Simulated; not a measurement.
# CHClNSn radical: an energy map over two coordinates, part 2 of 2

A grid of calculations on CHClNSn, SMILES N#[C][SnH][Cl], spin multiplicity 2, to see where the energy is lowest and how it rises around there.

UHF/def2-SVP. The steps go on from the part before.

## 7. All points together

225 points were computed. Energies in kJ/mol, from the relaxed molecule at the same level:

```tsv
change of the bonds Sn3–C2, Sn3–Cl4, Sn3–H5, all alike (Å) ↓, umbrella angle at Sn3 (between each of its bonds and their common axis; 90 is planar) (°) →	56.2	61.0	65.8	70.7	75.5	80.3	85.2	90.0	94.8	99.7	104.5	109.3	114.2	119.0	123.8
0.352	180	166	160	163	175	194	216	229	215	193	174	163	160	166	180
0.310	156	140	133	136	149	170	197	215	196	169	148	135	133	140	156
0.269	133	115	107	110	124	148	179	203	178	146	123	109	106	115	133
0.227	111	90	81	85	99	125	161	193	159	124	98	84	81	90	111
0.186	91	68	58	62	77	105	144	186	142	103	76	61	58	68	92
0.145	74	49	38	41	57	86	127	175	124	83	55	40	38	49	74
0.103	60	33	21	24	40	69	111	149	108	67	38	23	21	33	60
0.062	51	22	9	11	27	56	97	129	94	54	26	10	9	22	52
0.021	47	17	3	4	20	48	88	114	84	46	18	3	3	17	48
−0.021	51	19	4	4	19	46	83	105	80	44	17	3	3	19	52
−0.062	64	29	12	12	26	52	86	105	83	49	24	10	12	29	65
−0.103	86	49	31	29	42	66	97	113	94	63	39	27	30	49	87
−0.145	121	81	61	58	69	92	119	133	117	89	67	56	61	82	122
−0.186	169	127	105	99	109	129	154	165	152	127	107	98	104	127	171
−0.227	234	188	164	156	164	182	203	213	201	179	162	155	163	189	236
```

The largest force on an atom (eV/Å) at each point:

| change of the bonds Sn3–C2, Sn3–Cl4, Sn3–H5, all alike (Å) ↓, umbrella angle at Sn3 (between each of its bonds and their common axis; 90 is planar) (°) → | 56.2 | 61.0 | 65.8 | 70.7 | 75.5 | 80.3 | 85.2 | 90.0 | 94.8 | 99.7 | 104.5 | 109.3 | 114.2 | 119.0 | 123.8 |
| --- | --- | --- | --- | --- | --- | --- | --- | --- | --- | --- | --- | --- | --- | --- | --- |
| 0.352 | 4.3 | 3.8 | 3.0 | 2.8 | 2.7 | 2.7 | 2.5 | 2.3 | 2.5 | 2.6 | 2.7 | 2.7 | 3.0 | 3.8 | 4.3 |
| 0.310 | 4.3 | 3.7 | 2.9 | 2.6 | 2.6 | 2.6 | 2.4 | 2.1 | 2.3 | 2.5 | 2.6 | 2.6 | 3.0 | 3.8 | 4.3 |
| 0.269 | 4.3 | 3.7 | 2.8 | 2.4 | 2.5 | 2.4 | 2.3 | 1.9 | 2.2 | 2.3 | 2.4 | 2.4 | 2.9 | 3.7 | 4.3 |
| 0.227 | 4.2 | 3.6 | 2.6 | 2.2 | 2.3 | 2.3 | 2.2 | 1.6 | 2.1 | 2.2 | 2.2 | 2.2 | 2.7 | 3.6 | 4.2 |
| 0.186 | 4.0 | 3.3 | 2.4 | 2.0 | 2.0 | 2.1 | 2.2 | 2.0 | 2.1 | 2.0 | 2.0 | 2.0 | 2.5 | 3.4 | 4.1 |
| 0.145 | 3.7 | 3.0 | 2.1 | 1.7 | 1.8 | 1.9 | 2.5 | 2.7 | 2.4 | 1.8 | 1.7 | 1.7 | 2.2 | 3.1 | 3.8 |
| 0.103 | 3.3 | 2.6 | 1.7 | 1.3 | 1.5 | 1.6 | 2.5 | 2.5 | 2.4 | 1.5 | 1.4 | 1.3 | 1.8 | 2.7 | 3.4 |
| 0.062 | 2.7 | 2.0 | 1.2 | 0.9 | 1.1 | 1.7 | 2.5 | 2.2 | 2.4 | 1.6 | 1.0 | 0.9 | 1.3 | 2.1 | 2.8 |
| 0.021 | 2.0 | 1.4 | 0.6 | 0.5 | 1.1 | 2.0 | 2.4 | 1.8 | 2.4 | 1.8 | 1.0 | 0.4 | 0.7 | 1.5 | 2.1 |
| −0.021 | 1.1 | 0.7 | 0.4 | 0.8 | 1.6 | 2.2 | 2.4 | 1.3 | 2.3 | 2.1 | 1.5 | 0.7 | 0.4 | 0.8 | 1.2 |
| −0.062 | 1.8 | 1.4 | 1.2 | 1.5 | 2.1 | 2.5 | 2.4 | 0.8 | 2.3 | 2.4 | 2.0 | 1.4 | 1.2 | 1.4 | 1.8 |
| −0.103 | 2.7 | 2.3 | 2.1 | 2.3 | 2.7 | 2.8 | 2.4 | 1.5 | 2.4 | 2.7 | 2.5 | 2.2 | 2.1 | 2.4 | 2.8 |
| −0.145 | 3.9 | 3.5 | 3.2 | 3.3 | 3.4 | 3.2 | 2.8 | 2.6 | 2.8 | 3.1 | 3.2 | 3.1 | 3.2 | 3.5 | 3.9 |
| −0.186 | 5.2 | 4.8 | 4.5 | 4.4 | 4.2 | 4.1 | 4.0 | 3.9 | 4.0 | 4.1 | 4.2 | 4.3 | 4.5 | 4.8 | 5.2 |
| −0.227 | 7.1 | 6.6 | 6.1 | 5.8 | 5.7 | 5.6 | 5.4 | 5.3 | 5.4 | 5.6 | 5.7 | 5.8 | 6.0 | 6.5 | 7.0 |

On the same grid, dipole moment (D):

| change of the bonds Sn3–C2, Sn3–Cl4, Sn3–H5, all alike (Å) ↓, umbrella angle at Sn3 (between each of its bonds and their common axis; 90 is planar) (°) → | 56.2 | 61.0 | 65.8 | 70.7 | 75.5 | 80.3 | 85.2 | 90.0 | 94.8 | 99.7 | 104.5 | 109.3 | 114.2 | 119.0 | 123.8 |
| --- | --- | --- | --- | --- | --- | --- | --- | --- | --- | --- | --- | --- | --- | --- | --- |
| 0.352 | 8.18 | 7.51 | 6.81 | 6.16 | 5.65 | 5.33 | 5.19 | 5.18 | 5.21 | 5.33 | 5.63 | 6.12 | 6.76 | 7.45 | 8.12 |
| 0.310 | 7.88 | 7.20 | 6.51 | 5.86 | 5.35 | 5.04 | 4.94 | 4.95 | 4.97 | 5.05 | 5.34 | 5.82 | 6.46 | 7.15 | 7.82 |
| 0.269 | 7.61 | 6.93 | 6.23 | 5.58 | 5.08 | 4.78 | 4.71 | 4.73 | 4.75 | 4.79 | 5.07 | 5.54 | 6.18 | 6.87 | 7.54 |
| 0.227 | 7.35 | 6.66 | 5.96 | 5.32 | 4.82 | 4.54 | 4.49 | 4.53 | 4.54 | 4.56 | 4.81 | 5.28 | 5.91 | 6.60 | 7.28 |
| 0.186 | 7.11 | 6.42 | 5.72 | 5.08 | 4.60 | 4.33 | 4.31 | 4.46 | 4.37 | 4.35 | 4.59 | 5.05 | 5.67 | 6.36 | 7.04 |
| 0.145 | 6.88 | 6.19 | 5.50 | 4.86 | 4.39 | 4.14 | 4.16 | 4.34 | 4.23 | 4.17 | 4.39 | 4.83 | 5.45 | 6.13 | 6.81 |
| 0.103 | 6.66 | 5.96 | 5.27 | 4.65 | 4.19 | 3.97 | 4.02 | 4.18 | 4.10 | 4.01 | 4.20 | 4.62 | 5.22 | 5.90 | 6.58 |
| 0.062 | 6.44 | 5.75 | 5.06 | 4.45 | 4.02 | 3.82 | 3.91 | 4.04 | 3.98 | 3.87 | 4.02 | 4.43 | 5.02 | 5.68 | 6.37 |
| 0.021 | 6.23 | 5.53 | 4.86 | 4.26 | 3.85 | 3.69 | 3.80 | 3.92 | 3.87 | 3.74 | 3.86 | 4.24 | 4.81 | 5.47 | 6.15 |
| −0.021 | 6.01 | 5.32 | 4.66 | 4.08 | 3.69 | 3.57 | 3.69 | 3.81 | 3.76 | 3.62 | 3.71 | 4.06 | 4.61 | 5.26 | 5.93 |
| −0.062 | 5.79 | 5.11 | 4.46 | 3.90 | 3.55 | 3.46 | 3.59 | 3.71 | 3.66 | 3.51 | 3.57 | 3.89 | 4.42 | 5.06 | 5.72 |
| −0.103 | 5.58 | 4.91 | 4.28 | 3.74 | 3.42 | 3.36 | 3.51 | 3.63 | 3.58 | 3.42 | 3.44 | 3.73 | 4.24 | 4.85 | 5.51 |
| −0.145 | 5.36 | 4.71 | 4.09 | 3.58 | 3.29 | 3.27 | 3.43 | 3.55 | 3.50 | 3.33 | 3.33 | 3.58 | 4.05 | 4.65 | 5.29 |
| −0.186 | 5.15 | 4.51 | 3.91 | 3.44 | 3.18 | 3.19 | 3.37 | 3.49 | 3.43 | 3.25 | 3.22 | 3.44 | 3.88 | 4.46 | 5.08 |
| −0.227 | 4.94 | 4.32 | 3.74 | 3.30 | 3.09 | 3.12 | 3.32 | 3.44 | 3.37 | 3.19 | 3.13 | 3.30 | 3.72 | 4.27 | 4.87 |

Energy (kJ/mol) at eleven even steps along the easiest path on the interpolated surface, from (114.2°, 0.021 Å): 0, 7, 28, 51, 85, 104, 87, 53, 30, 9, 1.

## 8. Results

What follows sums up all 2 parts.

| quantity | value |
| --- | --- |
| lowest point | (114.2°, 0.021 Å), 2.5 kJ/mol |
| highest computed point | (123.8°, −0.227 Å), 233 kJ/mol above the lowest |
| largest force on an atom (eV/Å) | 0.4 at (109.3°, 0.021 Å) to 7.1 at (56.2°, −0.227 Å); 0.7 at the lowest point |
| dipole moment (D) | 3.09 at (75.5°, −0.227 Å) to 8.18 at (56.2°, 0.352 Å); 4.81 at the lowest point |
| time for the whole task | 15 min on 1 thread, shared host |

What this shows: The lowest computed point is at (114.2°, 0.021 Å), 2.5 kJ/mol from the relaxed molecule at the same level; the map holds 2 wells of about this depth. The grid is coarse, so the lowest point of the scanned range may lie between grid points; coordinates that were held can hide deeper minima. The grid shows no well of another kind. The highest computed point, (123.8°, −0.227 Å), lies 233 kJ/mol above the lowest. On the interpolated surface the easiest way out of the lowest well to the well at (65.8°, 0.021 Å) passes a barrier of about 100 kJ/mol. Round the minimum the two coordinates are nearly uncoupled. Between some neighbouring points the energy changes steeply, from close contacts of the rigid frames or a change of state; the map doesn't tell which.

Hardware for the timed run behind this: one thread of Arm Neoverse V2. The machine was shared, and the program was a development build.
